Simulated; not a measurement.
# FeBrCl: what a guessed cell relaxes into

Aim: relax a trial structure of FeBrCl and see where it ends.

Computed with an electronic-structure code (DFT PBE, scalar-relativistic, plane waves, PAW, unless a step's input says otherwise).

1 further run of the same task is left out (it didn't finish).

## Step 1: Starting point

It takes space group P3m1 (No. 156, trigonal). The conventional cell has a = 3.622 Å, b = 3.622 Å, c = 18.000 Å, α = 90.00°, β = 90.00°, γ = 120.00°. Fe (site symmetry 3m) is surrounded by 3 Cl at 2.54 Å and 3 Br at 2.67 Å. Around Br (site symmetry 3m) lie 3 Fe at 2.67 Å. Around Cl (site symmetry 3m) lie 3 Fe at 2.54 Å.

Structure file:

```xyz
3
Lattice="3.6222 0.0000 0.0000 -1.8111 3.1369 0.0000 0.0000 0.0000 18.0000" Properties=species:S:1:pos:R:3 pbc="T T F"
Fe    0.0000    0.0000    8.8920
Br    0.0000    2.0913   10.5484
Cl    1.8111    1.0456    7.4516
```

A structure generator made this guess: Janus sheet modelled on a layer of FeBr2, with Cl on the Br sites. Lengths come from tabulated atomic sizes and are only a guess.

It is a sheet, periodic along a and b, with vacuum along c; volumes and pressures of the box carry no meaning, and space groups named for it are those of the box.

## Step 2: Probe: one point on a coarse mesh

File input.yaml:

```yaml
crystal:
  lattice:
    - [3.62219686, 0.0, 0.0]
    - [-1.81109795, 3.13691479, 0.0]
    - [0.0, 0.0, 18.0]
  atoms:
    - { symbol: Fe, position: [0.0, 0.0, 0.494], spin: 4.0 }
    - { symbol: Br, position: [0.33333333, 0.66666667, 0.58602196] }
    - { symbol: Cl, position: [0.66666667, 0.33333333, 0.41397804] }
  periodic: [true, true, false]
basis:
  ecutwfc: 420
kpoints:
  mp_grid: { grid: [6, 6, 1] }
hamiltonian:
  xc: pbe
scf:
  occupations: { method: gaussian, width: 0.1 }
  lower_state_search: "off"
output:
  forces: true
  stress: true
  eigenvalues: true
  populations: true
magnetization:
  spin_polarized: true
```

Started as:

```
$ dft run input.yaml --threads 1 --pin off --max-ram 2560MiB --backend cpu --events-out ev --progress --plain --runs-dir out
```

What it wrote, cut to the lines that bear on the results:

```text
Warning: crystal.periodic: the lattice vector that does not repeat stood 0.000° off the slab's normal, 18.000 Å along it as the deck builds it. The run solves the slab on a vector along the normal, 29.994 Å long, with every atom where it was (on the deck's vector they left 14.90 Å outside [...]
Warning: the atoms were moved onto the symmetric positions of the space group found under crystal.symmetry.tolerance 1.0e-5 (fractional; no operation is sought that the atoms, as they stand in a round, miss by more than twice it, and no atom is moved by as much as it), and the run uses [...]
Warning: RAYON_NUM_THREADS=1 ignored (pool sized by the plan → 1); use --threads N
[...]
Pseudopotentials: kind: paw
Pseudopotential: Fe, paw, valence charge 16, recommended cutoff 420 eV (normal), Fe.paw
Pseudopotential: Br, paw, valence charge 7, recommended cutoff 420 eV (normal), Br.paw
Pseudopotential: Cl, paw, valence charge 7, recommended cutoff 420 eV (normal), Cl.paw
Functional definition: PBE
[...]
Per-site moments (μB) at R_I (Å): [(3.4990193927999753, 1.0474719045501333), (0.16856961709103505, 1.1004617471164015), (0.14085078221500277, 1.0474719045501333)]
Free energy (F): -8344.791814 eV
[...]
E sigma→0 (E₀):  -8344.782418 eV
Entropy (-TS):   -0.018791 eV (-6.264 meV/atom)
Fermi energy:    -5.419998 eV
[...]
--- Forces (eV/Å), atoms counted from 1 ---
  atom   1  Fe     0.00000000    -0.00000000     0.03544141
  atom   2  Br    -0.00000000     0.00000000    -0.64656292
  atom   3  Cl     0.00000000    -0.00000000     0.61110750
[...]
--- 2D stress c σ (N/m, compression-positive) ---
       -1.068127      -0.000000       0.000000
       -0.000000      -1.068127       0.000000
        0.000000       0.000000       0.000000
  P = ½ c Tr σ = -1.0681 N/m
--- Band table (eV; the first three rows and the last of 14) ---
[... band rows left out ...]
[...]
  ° read free of the cell's end (the report's vacuum.weakly_bound_levels)
--- Löwdin populations: 3 sites ---
  site symbol       q [e]    m [muB]
     0     Fe     15.0100     3.5514
     1     Br      7.3653     0.2564
     2     Cl      7.4488     0.2012
  spilling = 0.005860 (of n_electrons = 30.000000)
```

Wall time 45 s (1 thread of Intel Xeon at 2.50GHz (Skylake/Cascade Lake), shared host); peak memory 0.53 GiB.

Per atom:

```
atom  moment in the atom's sphere (μB)  Löwdin electrons
 Fe1                              3.50             15.01
 Br2                              0.17              7.37
 Cl3                              0.14              7.45
```

The Löwdin counts miss 0.18 of the 30 electrons, which the atomic orbitals do not span, so they are no charges.

The probe gives largest force 0.65 eV/Å, gap on this mesh none (metal). A cheap, loose relaxation comes first.

(Part 1 of 3 ends here.)
